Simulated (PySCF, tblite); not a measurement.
# C2BF2O4−: geometry, infrared bands and NMR shifts

Aim: predict the infrared bands and NMR shifts of C2BF2O4− (`O=C1O[B-](F)(F)OC1=O`).

Computed with tblite 0.8.0 and PySCF 2.14.0, with density-fitted response routines of our own, on a single molecule in the gas phase. Atoms are numbered from 0 throughout.

## (1) Starting geometry

9 atoms, charge -1, multiplicity 1; geometry from: force field or distance geometry start.

Bonds of the start (Å): O0–C1 1.27, C1–O2 1.37, O2–B3 1.52, B3–F4 1.47, B3–F5 1.45, B3–O6 1.50, O6–C7 1.39, C7–O8 1.25, C7–C1 1.44.

## (2) Geometry optimisation with GFN2-xTB

The job: settings as JSON, then the geometry in Å.

```
{"job": {"kind": "relax", "xc": "GFN2-xTB", "basis": "xTB"}, "charge": -1, "multiplicity": 1}
O      2.126700    -1.288000     0.083800
C      1.035700    -0.631400     0.031300
O     -0.206800    -1.214500     0.109700
B     -1.230900    -0.091600     0.013100
F     -2.042000    -0.063400     1.235900
F     -2.074600    -0.269800    -1.156300
O     -0.409900     1.163300    -0.101700
C      0.929500     0.798200    -0.077800
O      1.885800     1.603100    -0.163200
```

Command:

```
$ OMP_NUM_THREADS=1 python probes_run.py task.json out
```

This one command runs all jobs of the session in turn.

The log of the run:

```text
step      E/eV     max force
  0    -862.03892    5.546
  1    -862.44629    5.516
  2    -862.69028    1.453
  3    -862.75754    0.788
  4    -862.79192    0.598
  5    -862.80307    0.385
  6    -862.80832    0.309
  7    -862.81055    0.169
  8    -862.81246    0.164
  9    -862.81534    0.085
 10    -862.81565    0.038
 11    -862.81572    0.014
 12    -862.81573    0.006
```

The steps of the relaxation:

| step | energy from step 0 (eV) | largest force (eV/Å) |
| --- | --- | --- |
| 0 | 0.0000 | 5.5462 |
| 1 | -0.4074 | 5.5163 |
| 2 | -0.6514 | 1.4534 |
| 3 | -0.7186 | 0.7885 |
| 4 | -0.7530 | 0.5978 |
| 5 | -0.7642 | 0.3847 |
| 6 | -0.7694 | 0.3087 |
| 7 | -0.7716 | 0.1691 |
| 8 | -0.7735 | 0.1640 |
| 9 | -0.7764 | 0.0849 |
| 10 | -0.7767 | 0.0383 |
| 11 | -0.7768 | 0.0142 |
| 12 | -0.7768 | 0.0061 |

Close pairs (by a distance rule), those that changed most:

| bond | before (Å) | after (Å) | change (Å) |
| --- | --- | --- | --- |
| C1–C7 | 1.438 | 1.550 | +0.112 |
| B3–F4 | 1.468 | 1.374 | -0.094 |
| O6–C7 | 1.388 | 1.307 | -0.082 |
| B3–F5 | 1.453 | 1.374 | -0.079 |
| C1–O2 | 1.375 | 1.307 | -0.068 |
| O0–C1 | 1.274 | 1.207 | -0.067 |
| C7–O8 | 1.253 | 1.207 | -0.046 |
| O2–B3 | 1.523 | 1.500 | -0.023 |

The final coordinates are the input of the step that follows.

## (3) Vibrational analysis with GFN2-xTB

The job: settings as JSON, then the geometry in Å.

```
{"job": {"kind": "ir", "xc": "GFN2-xTB", "basis": "xTB"}, "charge": -1, "multiplicity": 1}
O      2.050093    -1.319637     0.085362
C      1.019504    -0.692327     0.044173
O     -0.186434    -1.192875     0.101920
B     -1.206211    -0.096382     0.020203
F     -1.978546    -0.061731     1.155719
F     -2.008705    -0.256831    -1.082990
O     -0.378179     1.148358    -0.099013
C      0.893438     0.846910    -0.086636
O      1.808602     1.630508    -0.163918
```

The log of the run:

```text
mode    cm-1     km/mol
  1      78.4      3.80
  2     105.9      0.00
  3     305.0      0.00
  4     306.9      0.02
  5     328.3     12.67
  6     335.0     17.72
  7     411.5     30.29
  8     468.1     49.22
  9     559.9      7.71
 10     589.8     42.69
 11     625.9      3.40
 12     690.8     16.06
 13     778.1      0.00
 14     812.3    304.04
 15     867.1      0.01
 16     995.0    597.31
 17    1049.4    411.93
 18    1202.4    208.49
 19    1303.1    403.86
 20    1753.3    156.14
 21    1811.7    753.14
```

The strongest bands and the atoms that carry them (share of the mass-weighted mode):

| cm⁻¹ | km/mol | atoms |
| --- | --- | --- |
| 468 | 49.2 | O2 20 %, O6 20 %, F4 20 %, F5 20 % |
| 812 | 304.0 | B3 31 %, O2 24 %, O6 24 % |
| 995 | 597.3 | B3 76 %, F4 11 %, F5 11 % |
| 1049 | 411.9 | B3 76 %, F5 12 %, F4 11 % |
| 1202 | 208.5 | C1 24 %, C7 24 %, O2 21 %, O6 20 % |
| 1303 | 403.9 | C7 30 %, C1 30 %, O6 19 %, O2 19 % |
| 1753 | 156.1 | C7 33 %, C1 32 %, O8 17 %, O0 17 % |
| 1812 | 753.1 | C1 33 %, C7 32 %, O0 17 %, O8 17 % |

## (4) NMR shieldings: PBE0/pcSseg-1

Settings changed since step 3:

```diff
@@ -1,2 +1,2 @@
-{"job": {"kind": "ir", "xc": "GFN2-xTB", "basis": "xTB"}, "charge": -1, "multiplicity": 1}
+{"job": {"kind": "nmr", "xc": "PBE0", "basis": "pcSseg-1"}, "charge": -1, "multiplicity": 1}
 O      2.050093    -1.319637     0.085362
```

With the program's defaults for keys left out, this is: GIAO PBE0/pcSseg-1 NMR shielding, non-relativistic, gas phase.

The log of the run:

```text
coarse grid: 9776 points
cycle   1  E = -600.8508039281  dE =  1.805e+00  |g| = 1.440e+00  |ddm| = 2.922e+00
cycle   2  E = -599.9525366034  dE =  8.983e-01  |g| = 2.702e+00  |ddm| = 2.481e+00
cycle   3  E = -601.1703608387  dE = -1.218e+00  |g| = 4.495e-01  |ddm| = 1.863e+00
cycle   4  E = -601.2039250854  dE = -3.356e-02  |g| = 1.485e-01  |ddm| = 3.712e-01
cycle   5  E = -601.2074445513  dE = -3.519e-03  |g| = 4.132e-02  |ddm| = 1.068e-01
cycle   6  E = -601.2077340604  dE = -2.895e-04  |g| = 1.171e-02  |ddm| = 2.756e-02
cycle   7  E = -601.2077557006  dE = -2.164e-05  |g| = 2.699e-03  |ddm| = 7.053e-03
cycle   8  E = -601.2077570044  dE = -1.304e-06  |g| = 4.027e-04  |ddm| = 2.252e-03
final grid: 101664 points
cycle   9  E = -601.3058448027  dE = -2.825e-05  |g| = 1.399e-02  |ddm| = 1.737e-02
cycle  10  E = -601.3057829930  dE =  6.181e-05  |g| = 2.345e-02  |ddm| = 1.999e-02
cycle  11  E = -601.3058746545  dE = -9.166e-05  |g| = 2.666e-03  |ddm| = 1.355e-02
cycle  12  E = -601.3058759090  dE = -1.255e-06  |g| = 5.061e-04  |ddm| = 1.825e-03
cycle  13  E = -601.3058759529  dE = -4.383e-08  |g| = 1.145e-04  |ddm| = 3.980e-04
cycle  14  E = -601.3058759556  dE = -2.769e-09  |g| = 2.819e-05  |ddm| = 1.038e-04
cycle  15  E = -601.3058759558  dE = -1.223e-10  |g| = 9.400e-06  |ddm| = 1.957e-05
converged SCF energy = -601.3058759558

GIAO shielding tensors (ppm)
atom      isotropic    diamagn.    paramagn.     s11        s22        s33       span
  0 O      -64.098     399.499    -463.597   -311.608   -209.115    328.429    640.037
  1 C       19.189     250.137    -230.948    -67.140     60.878     63.829    130.970
  2 O       72.432     401.100    -328.668   -132.048    119.034    230.310    362.358
  3 B       99.898     189.057     -89.160     91.239     99.480    108.974     17.735
  4 F      344.231     469.662    -125.431    323.747    327.819    381.126     57.380
  5 F      344.274     469.640    -125.365    323.892    327.853    381.078     57.186
  6 O       72.370     401.099    -328.729   -132.136    118.928    230.318    362.455
  7 C       19.178     250.141    -230.963    -67.161     60.889     63.806    130.967
  8 O      -64.106     399.497    -463.603   -311.633   -209.118    328.433    640.065
```

It took 21 s on 1 thread of Intel Xeon Platinum 8488C, shared host; peak memory 0.71 GiB.

The references, computed at this level on geometries of the same kind, shield at (ppm): 13C TMS 186.9, 19F CFCl3 170.9, 17O H2O 336.1, 11B BF3·OEt2 100.1. Their shielding less the atom's gives the shift. The references are single molecules in the gas phase, so shifts against H2O, NH3, PH3, H3PO4 or CFCl3 are not on the usual liquid scales and can be off by tens of ppm. Atoms listed in one row are averaged.

| atoms | environment | σ (ppm) | δ (ppm) |
| --- | --- | --- | --- |
| C1, C7 | carbonyl carbon | 19.2 | 167.7 |
| O0, O8 | carbonyl oxygen | -64.1 | 400.2 |
| O2, O6 | oxygen bonded to C, B, in a 5-membered ring | 72.4 | 263.7 |
| B3 | boron bonded to 2 F, 2 O, in a 5-membered ring | 99.9 | 0.2 |
| F4, F5 | fluorine bonded to B | 344.3 | -173.3 |

The run also stored atomic charges by several schemes (e):

| atoms | Mulliken | IAO | Hirshfeld | ESP fit |
| --- | --- | --- | --- | --- |
| O0, O8 | -0.42 | -0.48 | -0.31 | -0.57 |
| C1, C7 | 0.39 | 0.46 | 0.17 | 0.59 |
| O2, O6 | -0.47 | -0.43 | -0.20 | -0.49 |
| B3 | 0.74 | 0.73 | 0.20 | 0.74 |
| F4, F5 | -0.38 | -0.42 | -0.25 | -0.39 |

Mayer bond orders: O0–C1 1.98, C1–O2 1.18, O2–B3 0.79, B3–F4 1.00, B3–F5 1.00, B3–O6 0.79, O6–C7 1.18, C7–O8 1.98, C7–C1 0.91.

Ring of atoms C1, O2, B3, O6, C7: NICS(0) -2.2, NICS(1) -2.7, NICS(1)zz -2.0 ppm (means of both faces).

## (5) Results

```
                                                                 quantity                  value
                                strongest single infrared mode (GFN2-xTB)  1812 cm⁻¹, 753 km/mol
                                             zero-point energy (GFN2-xTB)          22.0 kcal/mol
  13C shifts against TMS (PBE0/pcSseg-1, means over atoms taken as alike)              167.7 ppm
  17O shifts against H2O (PBE0/pcSseg-1, means over atoms taken as alike)       400.2, 263.7 ppm
                              11B shifts against BF3·OEt2 (PBE0/pcSseg-1)                0.2 ppm
19F shifts against CFCl3 (PBE0/pcSseg-1, means over atoms taken as alike)             -173.3 ppm
```

What this shows: Relaxing lowered the energy by 0.777 eV in 12 steps; the close pair that moved most is C1–C7, from 1.438 to 1.550 Å. All 21 modes are real, so the xTB geometry is a minimum. The strongest single mode, at 1812 cm⁻¹, is carried by C1, C7, O0, O8. GFN2-xTB is a fitted tight-binding method: band positions and strengths are rough. Its intensities can rank the bands wrongly. At PBE0/pcSseg-1: Shielding is most anisotropic at O0, O8 (span 640 ppm, paramagnetic term -464 ppm).
